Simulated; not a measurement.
# A bilayer of two GaSb sheets of the honeycomb type, the upper one turned by 180 degrees about the normal: two sheets slid over each other

Aim: map the energy of a bilayer of two GaSb sheets of the honeycomb type, the upper one turned by 180 degrees about the normal (4 atoms in the cell) over two coordinates, and find its wells, ridges and stiffness.

Program: an electronic-structure code. Level of theory: DFT PBE+D3(BJ), scalar-relativistic, plane waves, PAW. These are calculated values, not measurements.

6 further runs of the same task are left out: 1 that didn't finish, 5 set aside as unsound or not needed.

### Step 1. The structure to begin with

Symmetry: P3m1, No. 156, trigonal system. Conventional cell: a = 4.349 Å, b = 4.349 Å, c = 28.000 Å, α = 90.00°, β = 90.00°, γ = 120.00°. Around Ga (site symmetry 3m) lie 3 Sb at 2.61 Å. Sb (site symmetry 3m) is surrounded by 3 Ga at 2.61 Å.

Structure file:

```cif
data_structure
_symmetry_space_group_name_H-M 'P3m1'
_symmetry_Int_Tables_number 156
_cell_length_a 4.3492
_cell_length_b 4.3492
_cell_length_c 28.0000
_cell_angle_alpha 90.000
_cell_angle_beta 90.000
_cell_angle_gamma 120.000
_cell_volume 458.67
loop_
_atom_site_label
_atom_site_type_symbol
_atom_site_symmetry_multiplicity
_atom_site_Wyckoff_symbol
_atom_site_fract_x
_atom_site_fract_y
_atom_site_fract_z
_atom_site_occupancy
Ga1 Ga 1 b 0.33333 0.66667 0.51259 1
Sb1 Sb 1 c 0.66667 0.33333 0.48741 1
```

This sheet was relaxed beforehand with the same method; its gap on the mesh is 0.94 eV.

### Step 2. The grid

Atoms count from 1 in the order of the input.

The upper layer of a bilayer is slid over the lower one; relaxed at each slide: the heights of all atoms; the origin of the map has Sb4 above Ga1.

- slide of the upper layer along the first cell vector, from Sb4 above Ga1: 6 values from 0.000 to 0.833, periodic
- slide of the upper layer along the second cell vector, from Sb4 above Ga1: 6 values from 0.000 to 0.833, periodic

Relaxed at each point: the heights of all atoms. Points are written as (first, second).

The two vectors of the plane (Å): (4.349, 0.000, 0.000); (-2.175, 3.767, 0.000).

Below, 8 of the grid's runs; all are launched alike.

### Step 3. Grid point (0/6, 0/6) of the map's two axes

Contents of input.yaml:

```yaml
crystal:
  lattice:
    - [4.3491655058, 0.0, 0.0]
    - [-2.1745827529, 3.7664878133, 0.0]
    - [0.0, 0.0, 18.9102907523]
  atoms:
    - { symbol: Ga, position: [0.3333333333, 0.6666666667, 0.2752546454] }
    - { symbol: Sb, position: [0.6666666667, 0.3333333333, 0.2379656695] }
    - { symbol: Ga, position: [0.6666666667, 0.3333333333, 0.5293567869] }
    - { symbol: Sb, position: [0.3333333333, 0.6666666667, 0.492067811] }
basis:
  ecutwfc: 420
kpoints:
  mp_grid: { grid: [6, 6, 1] }
hamiltonian:
  xc: pbe
  pseudopotentials: { kind: paw, paw: { folder: soft_1 } }
  dispersion: d3bj
scf:
  occupations: { method: gaussian, width: 0.05 }
output:
  forces: true
  eigenvalues: true
relax:
  adjacent_minimum: "off"
  f_tol: 0.003
  max_steps: 20
  constraints: [{ site: 1 }, { sites: [0, 2, 3], fix: xy }]
efield:
  axis: 3
  dipole_correction: true
  ramp_width: 0.04
```

Run with:

```console
dft run input.yaml --threads 1 --pin off --max-ram 3072MiB --backend cpu --events-out ev --progress --plain --runs-dir out
```

Standard output (excerpt; [...] marks lines left out):

```text
Warning: RAYON_NUM_THREADS=1 ignored (pool sized by the plan → 1); use --threads N
[...]
Pseudopotentials: kind: paw
Pseudopotential: Ga, paw, valence charge 13, recommended cutoff 420 eV (normal), <dir>
Pseudopotential: Sb, paw, valence charge 15, recommended cutoff 420 eV (normal), <dir>
Functional definition: PBE
[...]
Crystal: 4 atoms, lattice volume = 309.771 Å³
Basis set: ecut = 420 eV, 6069 PW (Γ), exchange–correlation on 60×60×256 points (8 copies of the dense FFT grid, shifted against one another)
Bands: 34, of which v1, the nominal top of the filled ones, is band 28 counted from 1 (27 counted from 0)
Symmetry: 6 space group operations
Space group: P3m1 (ITA 156), of the structure as read, at distance tolerance 6.8e-5 Å
k-points: 7 of 36 (time reversal used)
[...]
SCF iter   1: F=—  HF=-20535.306940 eV  |F-HF|=—  |Δ(HF+E_count)|=         —  Δρ=1.69e-2  dr2=1.20e0  ethr=2.15e-3  p=-0.000 e·Å  D=-2.25e-7 V/Å  ΔV_dip=0.00 eV  dr2_dipole=1.47e-1  V_vac-E_F(+/−)=5.50/5.50 eV  ⟨swp⟩=1.0  Hψ=1322  notcnv=0
[...]
relax step   1: F+E_penalty+E_count = -20535.06527509 eV  Δ(F+E_penalty+E_count) = +0.000e0 eV  max|allowed force component| = 1.532e-1 eV/Å  Δτ_max = 0.0000 Å  (10 SCF iters, dr2 threshold 2.25e-7 eV, accepted)
[...]
relax step   4: F+E_penalty+E_count = -20535.20921150 eV  Δ(F+E_penalty+E_count) = -5.982e-2 eV  max|allowed force component| = 1.870e-1 eV/Å  Δτ_max = 0.1950 Å  (7 SCF iters, dr2 threshold 1.25e-5 eV, accepted)
[...]
relax step  12: F+E_penalty+E_count = -20535.34515051 eV  Δ(F+E_penalty+E_count) = +5.836e-7 eV  max|allowed force component| = 3.746e-3 eV/Å  Δτ_max = 0.0018 Å  (5 SCF iters, rejected (line search))
[...]
relax step  13: F+E_penalty+E_count = -20535.34515285 eV  Δ(F+E_penalty+E_count) = -1.754e-6 eV  max|allowed force component| = 1.729e-4 eV/Å  Δτ_max = 0.0009 Å  (4 SCF iters, accepted)
SCF converged after 4 iterations
Free energy (F): -20535.345153 eV
[...]
E sigma→0 (E₀):  -20535.343981 eV
Entropy (-TS):   -0.002345 eV (-0.586 meV/atom)
Fermi energy:    0.163506 eV
Dipole field:    D = 0.077362 V/Å  (p = 0.132437 e·Å, saw-weighted, corrected)
Work function:   Φ+ = 3.6278 eV   Φ− = 5.0907 eV
Levels:          The Fermi level and band energies are counted from a zero that moves with the ramp; work functions are not
[...]
--- Forces (eV/Å), atoms counted from 1 ---
  atom   1  Ga     0.00000000     0.00000000     0.00017295
  atom   2  Sb     0.00000000     0.00000000    -0.00035411
  atom   3  Ga     0.00000000    -0.00000000     0.00010608
  atom   4  Sb     0.00000000    -0.00000000     0.00006698
[...]
--- Band table (eV; the first three rows and the last of 7) ---
[...]
--- Relaxed structure (13 steps of the walk, 12 accepted, 0 SCFs on fresh bases) ---
  F+E_penalty+E_count = -20535.34515285 eV   max|allowed force component| = 1.729e-4 eV/Å
  atoms:
    - { symbol: Ga, position: [0.3333333333333332, 0.6666666666666665, 0.2847523921369808] }
    - { symbol: Sb, position: [0.6666666666666666, 0.33333333333333326, 0.23796566950000003] }
    - { symbol: Ga, position: [0.6666666666666666, 0.33333333333333326, 0.4740108376360876] }
    - { symbol: Sb, position: [0.3333333333333332, 0.6666666666666665, 0.4344145402870368] }
```

It took 72 s on 1 thread of Intel Xeon Platinum 8259CL at 2.50GHz (Skylake/Cascade Lake), shared host; peak memory 0.55 GiB.

Step by step:

```csv
step,energy from step 1 (eV/cell),largest force component (eV/Å)
1,0.0000,0.1532
2,-0.0395,0.1250
3,-0.0841,0.1368
4,-0.1439,0.1870
5,-0.2126,0.1684
6,-0.2625,0.1576
7,-0.2773,0.1267
8,-0.2780,0.1021
9,-0.2798,0.0075
10,-0.2798,0.0080
11,-0.2799,0.0032
12,-0.2799,0.0037
13,-0.2799,0.0002
```

Step 1 is the start. Step 12 was tried and not accepted.

The cell repeats along c, and a dipole correction in the vacuum removes the field between the copies.

Atoms 2 (counted from 1; the input counts from 0) are held at their places.

Read from this run: work function 3.63 eV (top face), 5.09 eV (bottom face); dipole along +c 0.132 e·Å per cell.

### Step 4. The run at (0/6, 2/6) of the map's two axes

Edit input.yaml of step 3 so:

```diff
@@ -6,6 +6,6 @@
   atoms:
-    - { symbol: Ga, position: [0.3333333333, 0.6666666667, 0.2752546454] }
+    - { symbol: Ga, position: [0.3333333333, 0.6666666667, 0.2847523921] }
     - { symbol: Sb, position: [0.6666666667, 0.3333333333, 0.2379656695] }
-    - { symbol: Ga, position: [0.6666666667, 0.3333333333, 0.5293567869] }
-    - { symbol: Sb, position: [0.3333333333, 0.6666666667, 0.492067811] }
+    - { symbol: Ga, position: [0.6666666667, 0.6666666667, 0.4740108376] }
+    - { symbol: Sb, position: [0.3333333333, 1.0, 0.4344145403] }
 basis:
```

Run with:

```console
dft run input.yaml --threads 1 --pin off --max-ram 3072MiB --backend cpu --events-out ev --progress --plain --runs-dir out
```

Standard output (excerpt; [...] marks lines left out):

```text
[...]
relax step   6: F+E_penalty+E_count = -20535.33595729 eV  Δ(F+E_penalty+E_count) = -6.757e-6 eV  max|allowed force component| = 2.810e-3 eV/Å  Δτ_max = 0.0042 Å  (6 SCF iters, accepted)
SCF converged after 6 iterations
Free energy (F): -20535.335957 eV
[...]
E sigma→0 (E₀):  -20535.335942 eV
Entropy (-TS):   -0.000031 eV (-0.008 meV/atom)
Fermi energy:    0.076292 eV
Dipole field:    D = 0.032664 V/Å  (p = 0.055918 e·Å, saw-weighted, corrected)
Work function:   Φ+ = 4.1020 eV   Φ− = 4.7197 eV
Levels:          The Fermi level and band energies are counted from a zero that moves with the ramp; work functions are not
[...]
--- Forces (eV/Å), atoms counted from 1 ---
  atom   1  Ga    -0.08589287    -0.14996858     0.00281045
  atom   2  Sb     0.16275599     0.19852393    -0.00437004
  atom   3  Ga     0.03847036     0.19191164     0.00171747
  atom   4  Sb    -0.11533248    -0.24046496    -0.00011245
[...]
--- Band table (eV; the first three rows and the last of 20) ---
[...]
--- Relaxed structure (6 steps of the walk, 5 accepted, 0 SCFs on fresh bases) ---
  F+E_penalty+E_count = -20535.33595729 eV   max|allowed force component| = 2.810e-3 eV/Å
  atoms:
    - { symbol: Ga, position: [0.3333333333, 0.6666666667, 0.28535179902783114] }
    - { symbol: Sb, position: [0.6666666667, 0.3333333332999999, 0.23796566950000003] }
    - { symbol: Ga, position: [0.6666666667, 0.6666666667, 0.46110799059416363] }
    - { symbol: Sb, position: [0.3333333332999999, 0.9999999999999999, 0.4126756130853901] }
```

It took 1.9 min on 1 thread of Intel Xeon Platinum 8259CL at 2.50GHz (Skylake/Cascade Lake), shared host; peak memory 0.62 GiB.

The relaxation lowered the energy by 0.080 eV over 6 steps; the largest move was 0.41 Å.

This gives gap on the mesh 0.20 eV (a mesh can miss band crossings, so it may be none); dipole along +c 0.056 e·Å per cell.

### Step 5. Grid point (2/6, 4/6) of the map's two axes

Edit input.yaml of step 4 so:

```diff
@@ -6,6 +6,6 @@
   atoms:
-    - { symbol: Ga, position: [0.3333333333, 0.6666666667, 0.2847523921] }
+    - { symbol: Ga, position: [0.3333333333, 0.6666666667, 0.285351799] }
     - { symbol: Sb, position: [0.6666666667, 0.3333333333, 0.2379656695] }
-    - { symbol: Ga, position: [0.6666666667, 0.6666666667, 0.4740108376] }
-    - { symbol: Sb, position: [0.3333333333, 1.0, 0.4344145403] }
+    - { symbol: Ga, position: [1.0, 1.0, 0.4611079906] }
+    - { symbol: Sb, position: [0.6666666667, 1.3333333333, 0.4126756131] }
 basis:
```

Run with:

```console
dft run input.yaml --threads 1 --pin off --max-ram 3072MiB --backend cpu --events-out ev --progress --plain --runs-dir out
```

Standard output (excerpt; [...] marks lines left out):

```text
Warning: RAYON_NUM_THREADS=1 ignored (pool sized by the plan → 1); use --threads N
[...]
Pseudopotentials: kind: paw
Pseudopotential: Ga, paw, valence charge 13, recommended cutoff 420 eV (normal), <dir>
Pseudopotential: Sb, paw, valence charge 15, recommended cutoff 420 eV (normal), <dir>
Functional definition: PBE
[...]
Crystal: 4 atoms, lattice volume = 309.771 Å³
Basis set: ecut = 420 eV, 6069 PW (Γ), exchange–correlation on 60×60×256 points (8 copies of the dense FFT grid, shifted against one another)
Bands: 34, of which v1, the nominal top of the filled ones, is band 28 counted from 1 (27 counted from 0)
Symmetry: 6 space group operations
Space group: P3m1 (ITA 156), of the structure as read, at distance tolerance 6.8e-5 Å
k-points: 7 of 36 (time reversal used)
[...]
Work function:   Φ+ = 4.1104 eV   Φ− = 4.0070 eV
Levels:          The Fermi level and band energies are counted from a zero that moves with the ramp; work functions are not
[...]
--- Forces (eV/Å), atoms counted from 1 ---
  atom   1  Ga     0.00000000     0.00000000     0.00137981
  atom   2  Sb     0.00000000     0.00000000    -0.00091725
  atom   3  Ga     0.00000000    -0.00000000     0.00009054
  atom   4  Sb    -0.00000000     0.00000000    -0.00055144
[...]
--- Band table (eV; the first three rows and the last of 7) ---
[...]
--- Relaxed structure (5 steps of the walk, 5 accepted, 0 SCFs on fresh bases) ---
  F+E_penalty+E_count = -20535.05802060 eV   max|allowed force component| = 1.380e-3 eV/Å
  atoms:
    - { symbol: Ga, position: [0.33333333333333326, 0.6666666666666665, 0.28951712031879356] }
    - { symbol: Sb, position: [0.6666666666666666, 0.3333333333333332, 0.23796566950000003] }
    - { symbol: Ga, position: [1.0, 0.9999999999999999, 0.4597119893195487] }
    - { symbol: Sb, position: [0.6666666666666665, 1.333333333333333, 0.4062544640730603] }
```

Wall time 32 s (1 thread of Intel Xeon Platinum 8259CL at 2.50GHz (Skylake/Cascade Lake), shared host); peak memory 0.53 GiB.

Step by step:

| step | energy from step 1 (eV/cell) | largest force component (eV/Å) |
| --- | --- | --- |
| 1 | 0.0000 | 0.1932 |
| 2 | -0.0046 | 0.1548 |
| 3 | -0.0138 | 0.0579 |
| 4 | -0.0146 | 0.0066 |
| 5 | -0.0146 | 0.0014 |

Step 1 is the start.

From the log: work function 4.11 eV (top face), 4.01 eV (bottom face); dipole along +c -0.009 e·Å per cell.

### Step 6. A further run, with the input changed

Contents of input.yaml:

```yaml
crystal:
  lattice:
    - [4.3491655058, 0.0, 0.0]
    - [-2.1745827529, 3.7664878133, 0.0]
    - [0.0, 0.0, 18.9102907523]
  atoms:
    - { symbol: Ga, position: [0.3333333333, 0.6666666667, 0.2895171203] }
    - { symbol: Sb, position: [0.6666666667, 0.3333333333, 0.2379656695] }
    - { symbol: Ga, position: [1.0, 1.0, 0.4597119893] }
    - { symbol: Sb, position: [0.6666666667, 1.3333333333, 0.4062544641] }
basis:
  ecutwfc: 420
kpoints:
  mp_grid: { grid: [1, 1, 1] }
hamiltonian:
  xc: pbe
  pseudopotentials: { kind: paw, paw: { folder: soft_1 } }
  dispersion: d3bj
scf:
  occupations: { method: gaussian, width: 0.05 }
  max_iter: 75
output:
  forces: true
  eigenvalues: true
efield:
  axis: 3
  dipole_correction: true
  ramp_width: 0.04
```

Run with:

```console
dft run input.yaml --threads 1 --pin off --max-ram 3072MiB --backend cpu --events-out ev --progress --plain --runs-dir out
```

Standard output (excerpt; [...] marks lines left out):

```text
Warning: RAYON_NUM_THREADS=1 ignored (pool sized by the plan → 1); use --threads N
[...]
Pseudopotentials: kind: paw
Pseudopotential: Ga, paw, valence charge 13, recommended cutoff 420 eV (normal), <dir>
Pseudopotential: Sb, paw, valence charge 15, recommended cutoff 420 eV (normal), <dir>
Functional definition: PBE
[...]
Crystal: 4 atoms, lattice volume = 309.771 Å³
Basis set: ecut = 420 eV, 6069 PW (Γ), exchange–correlation on 60×60×256 points (8 copies of the dense FFT grid, shifted against one another)
Bands: 34, of which v1, the nominal top of the filled ones, is band 28 counted from 1 (27 counted from 0)
Symmetry: 6 space group operations
Space group: P3m1 (ITA 156), of the structure as read, at distance tolerance 6.8e-5 Å
k-points: 1
[...]
SCF iter   1: F=—  HF=-20521.463300 eV  |F-HF|=—  |Δ(HF+E_count)|=         —  Δρ=3.06e-2  dr2=3.88e0  ethr=3.10e-3  p=-0.000 e·Å  D=-8.62e-6 V/Å  ΔV_dip=0.00 eV  dr2_dipole=3.73e-2  V_vac-E_F(+/−)=5.28/5.28 eV  ⟨swp⟩=7.0  Hψ=148  notcnv=0
[...]
SCF iter  24: F=-20520.879202 eV  HF=-20520.879202 eV  |F-HF|=6.45e-9  |Δ(HF+E_count)|=   2.01e-7  Δρ=2.00e-6  dr2=6.62e-8  ethr=1.79e-10  p=0.015 e·Å  D=8.88e-3 V/Å  ΔV_dip=-0.17 eV  dr2_dipole=6.55e-9  V_vac-E_F(+/−)=3.88/4.05 eV  ⟨swp⟩=14.0  Hψ=139  notcnv=0
[...]
SCF converged after 24 iterations
Free energy (F): -20520.879202 eV
[...]
E sigma→0 (E₀):  -20520.853440 eV
Entropy (-TS):   -0.051524 eV (-12.881 meV/atom)
Fermi energy:    0.575074 eV
Dipole field:    D = 0.008792 V/Å  (p = 0.015051 e·Å, saw-weighted, corrected)
Work function:   Φ+ = 3.8792 eV   Φ− = 4.0455 eV
Levels:          The Fermi level and band energies are counted from a zero that moves with the ramp; work functions are not
[...]
--- Forces (eV/Å), atoms counted from 1 ---
  atom   1  Ga    -0.00000000    -0.00000000    -0.26373437
  atom   2  Sb    -0.00000000    -0.00000000    -0.15531142
  atom   3  Ga     0.00000000     0.00000000     1.05045773
  atom   4  Sb    -0.00000000    -0.00000000    -0.63134300
[...]
--- Band table (eV) ---
[...]
```

Run time: 3.2 s. Hardware: 1 thread of Intel Xeon Platinum 8259CL at 2.50GHz (Skylake/Cascade Lake), shared host; peak memory 0.43 GiB.

### Step 7. A look at that input

This run ends as converged. That alone doesn't make the input a sound one.

The suspect setting: kpoints.mp_grid.grid is [1, 1, 1]. The zone is sampled at a single point, which suits only large cells or molecules.

The way back: set kpoints.mp_grid.grid to [6, 6, 1].

| run | ending | energy change | gap (eV) | force (eV/Å) | cycles | time |
| --- | --- | --- | --- | --- | --- | --- |
| step 5 | converged | 0 | 0.00 | 0.00 | - | 32 s |
| altered | converged | +3.54 eV/atom | 0.06 | 1.05 | 24 | 3.2 s |

Changing the k-point mesh moves the energy by +3.54 eV/atom, and the mesh shows a spacing of 0.06 eV at the Fermi level, which on a coarse mesh need not be a gap and the largest force goes from 0.00 to 1.05 eV/Å. The energy is not variational in the mesh, so the sign tells nothing. A gap read on a mesh depends on which points the mesh holds, and a coarse mesh shifts the density too.

### Step 8. Grid point (4/6, 2/6) of the map's two axes

Edit input.yaml of step 5 so:

```diff
@@ -8,4 +8,4 @@
     - { symbol: Sb, position: [0.6666666667, 0.3333333333, 0.2379656695] }
-    - { symbol: Ga, position: [1.0, 1.0, 0.4611079906] }
-    - { symbol: Sb, position: [0.6666666667, 1.3333333333, 0.4126756131] }
+    - { symbol: Ga, position: [1.3333333333, 0.6666666667, 0.4611079906] }
+    - { symbol: Sb, position: [1.0, 1.0, 0.4126756131] }
 basis:
```

Run with:

```console
dft run input.yaml --threads 1 --pin off --max-ram 3072MiB --backend cpu --events-out ev --progress --plain --runs-dir out
```

Standard output (excerpt; [...] marks lines left out):

```text
Warning: RAYON_NUM_THREADS=1 ignored (pool sized by the plan → 1); use --threads N
[...]
Pseudopotentials: kind: paw
Pseudopotential: Ga, paw, valence charge 13, recommended cutoff 420 eV (normal), <dir>
Pseudopotential: Sb, paw, valence charge 15, recommended cutoff 420 eV (normal), <dir>
Functional definition: PBE
[...]
Crystal: 4 atoms, lattice volume = 309.771 Å³
Basis set: ecut = 420 eV, 6069 PW (Γ), exchange–correlation on 60×60×256 points (8 copies of the dense FFT grid, shifted against one another)
Bands: 34, of which v1, the nominal top of the filled ones, is band 28 counted from 1 (27 counted from 0)
Symmetry: 6 space group operations
Space group: P3m1 (ITA 156), of the structure as read, at distance tolerance 6.8e-5 Å
k-points: 7 of 36 (time reversal used)
[...]
Work function:   Φ+ = 4.3917 eV   Φ− = 5.0872 eV
Levels:          The Fermi level and band energies are counted from a zero that moves with the ramp; work functions are not
[...]
--- Forces (eV/Å), atoms counted from 1 ---
  atom   1  Ga     0.00000000     0.00000000    -0.00017546
  atom   2  Sb     0.00000000     0.00000000     0.00090572
  atom   3  Ga     0.00000000    -0.00000000     0.00007338
  atom   4  Sb     0.00000000    -0.00000000    -0.00075171
[...]
--- Band table (eV; the first three rows and the last of 7) ---
[...]
--- Relaxed structure (6 steps of the walk, 6 accepted, 0 SCFs on fresh bases) ---
  F+E_penalty+E_count = -20535.30683609 eV   max|allowed force component| = 7.517e-4 eV/Å
  atoms:
    - { symbol: Ga, position: [0.33333333333333326, 0.6666666666666665, 0.2869104192492389] }
    - { symbol: Sb, position: [0.6666666666666666, 0.3333333333333333, 0.23796566950000003] }
    - { symbol: Ga, position: [1.3333333333333333, 0.6666666666666665, 0.4630949362967886] }
    - { symbol: Sb, position: [1.0, 0.9999999999999999, 0.41889721837176985] }
```

It took 35 s on 1 thread of Intel Xeon Platinum 8259CL at 2.50GHz (Skylake/Cascade Lake), shared host; peak memory 0.53 GiB.

Step by step:

```csv
step,E - E(step 1) (eV/cell),largest force component (eV/Å)
1,0.0000,0.2183
2,-0.0075,0.0991
3,-0.0115,0.0164
4,-0.0115,0.0180
5,-0.0115,0.0007
6,-0.0115,0.0008
```

Step 1 is the start.

Read from this run: work function 4.39 eV (top face), 5.09 eV (bottom face); dipole along +c 0.063 e·Å per cell.

(Continued in part 2 of 2.)
